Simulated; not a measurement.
# C4H12Ge: relaxing the atoms and harmonic vibrations

Aim: for C4H12Ge, 4 runs in a chain (relaxing the atoms and harmonic vibrations).

Program: an electronic-structure code. Level of theory: MP2 on Hartree-Fock, Gaussian basis def2-TZVP, and further levels as typed in the inputs. These are calculated values, not measurements.

### 1 The system as given

Bond lengths (14 of 16 bonds, heavy atoms first): C1–Ge2 1.943 Å, Ge2–C3 1.943 Å, Ge2–C4 1.943 Å, Ge2–C5 1.943 Å, C1–H6 1.109 Å, C1–H7 1.109 Å, C1–H8 1.109 Å, C3–H9 1.109 Å, C3–H10 1.109 Å, C3–H11 1.109 Å, C4–H12 1.109 Å, C4–H13 1.109 Å, C4–H14 1.109 Å, C5–H15 1.109 Å. Angles (14 of 30 angles, heavy atoms first): C1–Ge2–C3 109.5°, C1–Ge2–C4 109.5°, C1–Ge2–C5 109.5°, C3–Ge2–C4 109.5°, C3–Ge2–C5 109.5°, C4–Ge2–C5 109.5°, Ge2–C1–H6 109.4°, Ge2–C1–H7 109.4°, Ge2–C1–H8 109.4°, Ge2–C3–H9 109.4°, Ge2–C3–H10 109.4°, Ge2–C3–H11 109.4°, Ge2–C4–H12 109.4°, Ge2–C4–H13 109.4°.

Coordinates:

```xyz
17

C     1.4339   -0.5054    1.2105
Ge    0.0000    0.0000    0.0000
C    -1.6194    0.3388    1.0197
C    -0.3197   -1.4418   -1.2633
C     0.5052    1.6084   -0.9669
H     1.6156    0.3182    1.9311
H     2.3577   -0.6986    0.6276
H     1.1446   -1.4234    1.7619
H    -2.4371    0.6272    0.3278
H    -1.4358    1.1619    1.7404
H    -1.9068   -0.5797    1.5711
H    -1.1382   -1.1523   -1.9537
H    -0.6079   -2.3593   -0.7104
H     0.6051   -1.6344   -1.8447
H    -0.3139    1.8959   -1.6575
H     1.4295    1.4139   -1.5485
H     0.6874    2.4306   -0.2450
```

### 2 Relaxing the atoms: C4H12Ge

Contents of input.yaml:

```yaml
relax:
  f_tol: 0.001
  max_steps: 200
crystal:
  periodic: [false, false, false]
  atoms:
    - { symbol: C, position_ang: [1.43394, -0.5054, 1.21054] }
    - { symbol: Ge, position_ang: [0.0, 0.0, 0.0] }
    - { symbol: C, position_ang: [-1.61939, 0.33885, 1.01968] }
    - { symbol: C, position_ang: [-0.3197, -1.44183, -1.2633] }
    - { symbol: C, position_ang: [0.50516, 1.60838, -0.96692] }
    - { symbol: H, position_ang: [1.61558, 0.31817, 1.93109] }
    - { symbol: H, position_ang: [2.35767, -0.69856, 0.62756] }
    - { symbol: H, position_ang: [1.1446, -1.42343, 1.76187] }
    - { symbol: H, position_ang: [-2.43712, 0.62721, 0.32785] }
    - { symbol: H, position_ang: [-1.43583, 1.16189, 1.74036] }
    - { symbol: H, position_ang: [-1.90681, -0.57972, 1.57113] }
    - { symbol: H, position_ang: [-1.13825, -1.15235, -1.95369] }
    - { symbol: H, position_ang: [-0.60794, -2.35927, -0.71041] }
    - { symbol: H, position_ang: [0.60514, -1.6344, -1.84472] }
    - { symbol: H, position_ang: [-0.31391, 1.89594, -1.6575] }
    - { symbol: H, position_ang: [1.42948, 1.41389, -1.54853] }
    - { symbol: H, position_ang: [0.68738, 2.43062, -0.24499] }
basis:
  gaussian: { orbitals: def2-TZVP }
hamiltonian:
  xc: hf
correlation:
  method: mp2
```

Started as:

```console
$ dft run input.yaml --threads 4 --pin off --max-ram 14336MiB --backend cpu --events-out ev --progress --plain --runs-dir out
```

The log of the run, cut to the lines that bear on the results:

```text
Warning: RAYON_NUM_THREADS=4 ignored (pool sized by the plan → 4); use --threads N
[...]
Functional definition: HF
[...]
1894 factors; integrals over basis functions are off by at most 2.0e-4 eV
[...]
mean field -60787.59164090 eV, -2233.9027894937 hartree, gradient 2.3e-6 eV, S^2 0.000000; 0 other end points of the search recorded, 0 dependent functions left out
13 core orbitals not correlated: weight in the atoms' cores, before any rotation towards them, 1.000 or more for the frozen orbitals, at most 0.000 for the correlated occupied ones
reference -60787.59164090 eV, -2233.9027894937 hartree; 21, 21 occupied and 210, 210 virtual orbitals, 1894 factors
second order -26.04517399 eV of doubles, -0.00000000 eV of singles
[...]
relax step   1: F+E_penalty+E_count = -60813.63681489 eV  Δ(F+E_penalty+E_count) = +0.000e0 eV  max|allowed force component| = 5.725e-1 eV/Å  Δτ_max = 0.0000 Å  (45 SCF iters, accepted)
[...]
relax step   4: F+E_penalty+E_count = -60813.72976648 eV  Δ(F+E_penalty+E_count) = -4.472e-3 eV  max|allowed force component| = 2.973e-3 eV/Å  Δτ_max = 0.0057 Å  (48 SCF iters, accepted)
[...]
relax step   5: F+E_penalty+E_count = -60813.72977106 eV  Δ(F+E_penalty+E_count) = -4.579e-6 eV  max|allowed force component| = 3.611e-4 eV/Å  Δτ_max = 0.0002 Å  (33 SCF iters, accepted)
[...]
1894 factors; integrals over basis functions are off by at most 1.8e-4 eV
[...]
Atom 1 at     0.000000    -0.000000     0.000001 Å, force     0.000001    -0.000005     0.000002 eV/Å
Atom 2 at    -1.627700     0.340587     1.024913 Å, force     0.000361    -0.000075    -0.000229 eV/Å
Atom 3 at    -0.321343    -1.449226    -1.269777 Å, force     0.000071     0.000323     0.000284 eV/Å
Atom 4 at     0.507750     1.616630    -0.971879 Å, force    -0.000114    -0.000360     0.000219 eV/Å
Atom 5 at     1.637146     0.289356     1.935740 Å, force     0.000065    -0.000110    -0.000001 eV/Å
Atom 6 at     2.361502    -0.703074     0.663363 Å, force    -0.000008    -0.000010     0.000128 eV/Å
Atom 7 at     1.177423    -1.410622     1.770560 Å, force     0.000111     0.000062     0.000015 eV/Å
Atom 8 at    -2.446834     0.626438     0.362808 Å, force    -0.000013    -0.000009     0.000128 eV/Å
Atom 9 at    -1.469477     1.148339     1.741556 Å, force    -0.000111    -0.000062    -0.000013 eV/Å
Atom 10 at    -1.929198    -0.551638     1.576373 Å, force    -0.000063     0.000111     0.000003 eV/Å
Atom 11 at    -1.124461    -1.185319    -1.960015 Å, force     0.000063    -0.000112    -0.000005 eV/Å
Atom 12 at    -0.606823    -2.363394    -0.746449 Å, force     0.000011     0.000009    -0.000128 eV/Å
Atom 13 at     0.577256    -1.655847    -1.853645 Å, force    -0.000110    -0.000063    -0.000016 eV/Å
Atom 14 at    -0.285203     1.918127    -1.658464 Å, force     0.000110     0.000064     0.000012 eV/Å
Atom 15 at     1.416514     1.447600    -1.552095 Å, force    -0.000063     0.000111     0.000002 eV/Å
Atom 16 at     0.692155     2.440027    -0.279718 Å, force     0.000011     0.000012    -0.000128 eV/Å
Dipole moment:     0.000000     0.000000    -0.000000 e Å
Checks for a lower state left out: cluster_reference
```

Run time: 2.5 min. Hardware: 4 threads of Arm Neoverse N1, shared host; peak memory 0.95 GiB.

Relaxation path:

| step | E - E(step 1) (eV) | largest force component (eV/Å) |
| --- | --- | --- |
| 1 | 0.0000 | 0.5725 |
| 2 | -0.0885 | 0.1604 |
| 3 | -0.0864 | 0.2615 |
| 4 | -0.0930 | 0.0030 |
| 5 | -0.0930 | 0.0004 |

Step 1 is the start. Step 3 was tried and not accepted.

Before: Bond lengths (14 of 16 bonds, heavy atoms first): C1–Ge2 1.943 Å, Ge2–C3 1.943 Å, Ge2–C4 1.943 Å, Ge2–C5 1.943 Å, C1–H6 1.109 Å, C1–H7 1.109 Å, C1–H8 1.109 Å, C3–H9 1.109 Å, C3–H10 1.109 Å, C3–H11 1.109 Å, C4–H12 1.109 Å, C4–H13 1.109 Å, C4–H14 1.109 Å, C5–H15 1.109 Å. Angles (14 of 30 angles, heavy atoms first): C1–Ge2–C3 109.5°, C1–Ge2–C4 109.5°, C1–Ge2–C5 109.5°, C3–Ge2–C4 109.5°, C3–Ge2–C5 109.5°, C4–Ge2–C5 109.5°, Ge2–C1–H6 109.4°, Ge2–C1–H7 109.4°, Ge2–C1–H8 109.4°, Ge2–C3–H9 109.4°, Ge2–C3–H10 109.4°, Ge2–C3–H11 109.4°, Ge2–C4–H12 109.4°, Ge2–C4–H13 109.4°.

After: Bond lengths (14 of 16 bonds, heavy atoms first): C1–Ge2 1.953 Å, Ge2–C3 1.953 Å, Ge2–C4 1.953 Å, Ge2–C5 1.953 Å, C1–H6 1.091 Å, C1–H7 1.091 Å, C1–H8 1.091 Å, C3–H9 1.091 Å, C3–H10 1.091 Å, C3–H11 1.091 Å, C4–H12 1.091 Å, C4–H13 1.091 Å, C4–H14 1.091 Å, C5–H15 1.091 Å. Angles (14 of 30 angles, heavy atoms first): C1–Ge2–C3 109.5°, C1–Ge2–C4 109.5°, C1–Ge2–C5 109.5°, C3–Ge2–C4 109.5°, C3–Ge2–C5 109.5°, C4–Ge2–C5 109.5°, Ge2–C1–H6 110.7°, Ge2–C1–H7 110.7°, Ge2–C1–H8 110.7°, Ge2–C3–H9 110.7°, Ge2–C3–H10 110.7°, Ge2–C3–H11 110.7°, Ge2–C4–H12 110.7°, Ge2–C4–H13 110.7°.

### 3 Harmonic vibrations

It takes the final geometry of step 2.

Contents of input.yaml:

```yaml
crystal:
  periodic: [false, false, false]
  atoms:
    - { symbol: C, position_ang: [1.44129327, -0.5079932, 1.21674685] }
    - { symbol: Ge, position_ang: [2.1e-07, -2.0e-08, 1.0e-06] }
    - { symbol: C, position_ang: [-1.62770023, 0.34058691, 1.02491305] }
    - { symbol: C, position_ang: [-0.32134254, -1.44922618, -1.26977673] }
    - { symbol: C, position_ang: [0.50774978, 1.61663031, -0.97187853] }
    - { symbol: H, position_ang: [1.63714556, 0.28935563, 1.93573999] }
    - { symbol: H, position_ang: [2.36150227, -0.70307399, 0.6633633] }
    - { symbol: H, position_ang: [1.17742318, -1.41062163, 1.77055999] }
    - { symbol: H, position_ang: [-2.44683442, 0.62643846, 0.36280839] }
    - { symbol: H, position_ang: [-1.46947694, 1.14833897, 1.74155554] }
    - { symbol: H, position_ang: [-1.92919774, -0.5516384, 1.57637275] }
    - { symbol: H, position_ang: [-1.12446101, -1.18531948, -1.96001468] }
    - { symbol: H, position_ang: [-0.60682307, -2.36339433, -0.74644888] }
    - { symbol: H, position_ang: [0.57725622, -1.65584676, -1.8536454] }
    - { symbol: H, position_ang: [-0.28520349, 1.91812656, -1.65846398] }
    - { symbol: H, position_ang: [1.41651385, 1.44759982, -1.5520949] }
    - { symbol: H, position_ang: [0.69215513, 2.44002733, -0.27971777] }
basis:
  gaussian: { orbitals: def2-TZVP }
hamiltonian:
  xc: hf
correlation:
  method: mp2
phonons: {}
```

Started as:

```console
$ dft run input.yaml --threads 4 --pin off --max-ram 14336MiB --backend cpu --events-out ev --progress --plain --runs-dir out
```

The log of the run, cut to the lines that bear on the results:

```text
Warning: RAYON_NUM_THREADS=4 ignored (pool sized by the plan → 4); use --threads N
[...]
[... 1 set-up line as earlier in the session ...]
[...]
1882 factors; integrals over basis functions are off by at most 2.3e-4 eV
[...]
mean field -60787.76545543 eV, -2233.9091770596 hartree, gradient 2.4e-6 eV, S^2 0.000000; 0 other end points of the search recorded, 0 dependent functions left out
13 core orbitals not correlated: weight in the atoms' cores, before any rotation towards them, 1.000 or more for the frozen orbitals, at most 0.000 for the correlated occupied ones
reference -60787.76545543 eV, -2233.9091770596 hartree; 21, 21 occupied and 210, 210 virtual orbitals, 1882 factors
second order -25.96431127 eV of doubles, -0.00000000 eV of singles
[...]
1882 factors; integrals over basis functions are off by at most 2.3e-4 eV
[...]
mean field -60787.76587729 eV, -2233.9091925629 hartree, gradient 3.2e-6 eV, S^2 0.000000; 0 other end points of the search recorded, 0 dependent functions left out
13 core orbitals not correlated: weight in the atoms' cores, before any rotation towards them, 1.000 or more for the frozen orbitals, at most 0.000 for the correlated occupied ones
reference -60787.76587729 eV, -2233.9091925629 hartree; 21, 21 occupied and 210, 210 virtual orbitals, 1882 factors
second order -25.96382663 eV of doubles, -0.00000000 eV of singles
[...]
1882 factors; integrals over basis functions are off by at most 2.3e-4 eV
mean field -60787.76506996 eV, -2233.9091628940 hartree, gradient 3.3e-6 eV, S^2 0.000000; 0 other end points of the search recorded, 0 dependent functions left out
13 core orbitals not correlated: weight in the atoms' cores, before any rotation towards them, 1.000 or more for the frozen orbitals, at most 0.000 for the correlated occupied ones
reference -60787.76506996 eV, -2233.9091628940 hartree; 21, 21 occupied and 210, 210 virtual orbitals, 1882 factors
second order -25.96464407 eV of doubles, -0.00000000 eV of singles
[...]
```

### 4 More of the same log: mp2-vib

Output, continued, cut to the lines that bear on the results:

```text
[...]
1882 factors; integrals over basis functions are off by at most 2.3e-4 eV
mean field -60787.76573214 eV, -2233.9091872286 hartree, gradient 3.3e-6 eV, S^2 0.000000; 0 other end points of the search recorded, 0 dependent functions left out
13 core orbitals not correlated: weight in the atoms' cores, before any rotation towards them, 1.000 or more for the frozen orbitals, at most 0.000 for the correlated occupied ones
reference -60787.76573214 eV, -2233.9091872286 hartree; 21, 21 occupied and 210, 210 virtual orbitals, 1882 factors
second order -25.96398168 eV of doubles, -0.00000000 eV of singles
[...]
1882 factors; integrals over basis functions are off by at most 2.3e-4 eV
mean field -60787.76493721 eV, -2233.9091580154 hartree, gradient 4.3e-6 eV, S^2 0.000000; 0 other end points of the search recorded, 0 dependent functions left out
[...]
Atom 8 at    -2.446834     0.626438     0.362808 Å, force    -0.000013    -0.000009     0.000128 eV/Å
Atom 9 at    -1.469477     1.148339     1.741556 Å, force    -0.000111    -0.000063    -0.000013 eV/Å
Atom 10 at    -1.929198    -0.551638     1.576373 Å, force    -0.000064     0.000111     0.000004 eV/Å
Atom 11 at    -1.124461    -1.185319    -1.960015 Å, force     0.000063    -0.000111    -0.000004 eV/Å
Atom 12 at    -0.606823    -2.363394    -0.746449 Å, force     0.000010     0.000009    -0.000128 eV/Å
Atom 13 at     0.577256    -1.655847    -1.853645 Å, force    -0.000110    -0.000063    -0.000015 eV/Å
Atom 14 at    -0.285203     1.918127    -1.658464 Å, force     0.000110     0.000064     0.000013 eV/Å
Atom 15 at     1.416514     1.447600    -1.552095 Å, force    -0.000063     0.000112     0.000002 eV/Å
Atom 16 at     0.692155     2.440027    -0.279718 Å, force     0.000011     0.000011    -0.000128 eV/Å
Dipole moment:     0.000000     0.000000    -0.000000 e Å
[...]
Checks for a lower state left out: cluster_reference
```

Run time: 12 min. Hardware: 4 threads of Arm Neoverse N1, shared host; peak memory 0.96 GiB.

Harmonic frequencies from the force constants, with rigid motions projected out (i: imaginary):

```
mode  cm⁻¹
   1   118
   2   139
   3   139
   4   139
   5   164
   6   164
   7   182
   8   182
   9   182
  10   578
  11   621
  12   621
  13   621
  14   704
  15   704
  16   704
  17   841
  18   841
  19   841
  20   842
  21   842
  22  1274
  23  1274
  24  1274
  25  1288
  26  1472
  27  1472
  28  1472
  29  1475
  30  1475
  31  1489
  32  1489
  33  1489
  34  3065
  35  3066
  36  3066
  37  3066
  38  3166
  39  3166
  40  3167
  41  3167
  42  3167
  43  3167
  44  3167
  45  3167
```

[end of part 1 of 2]
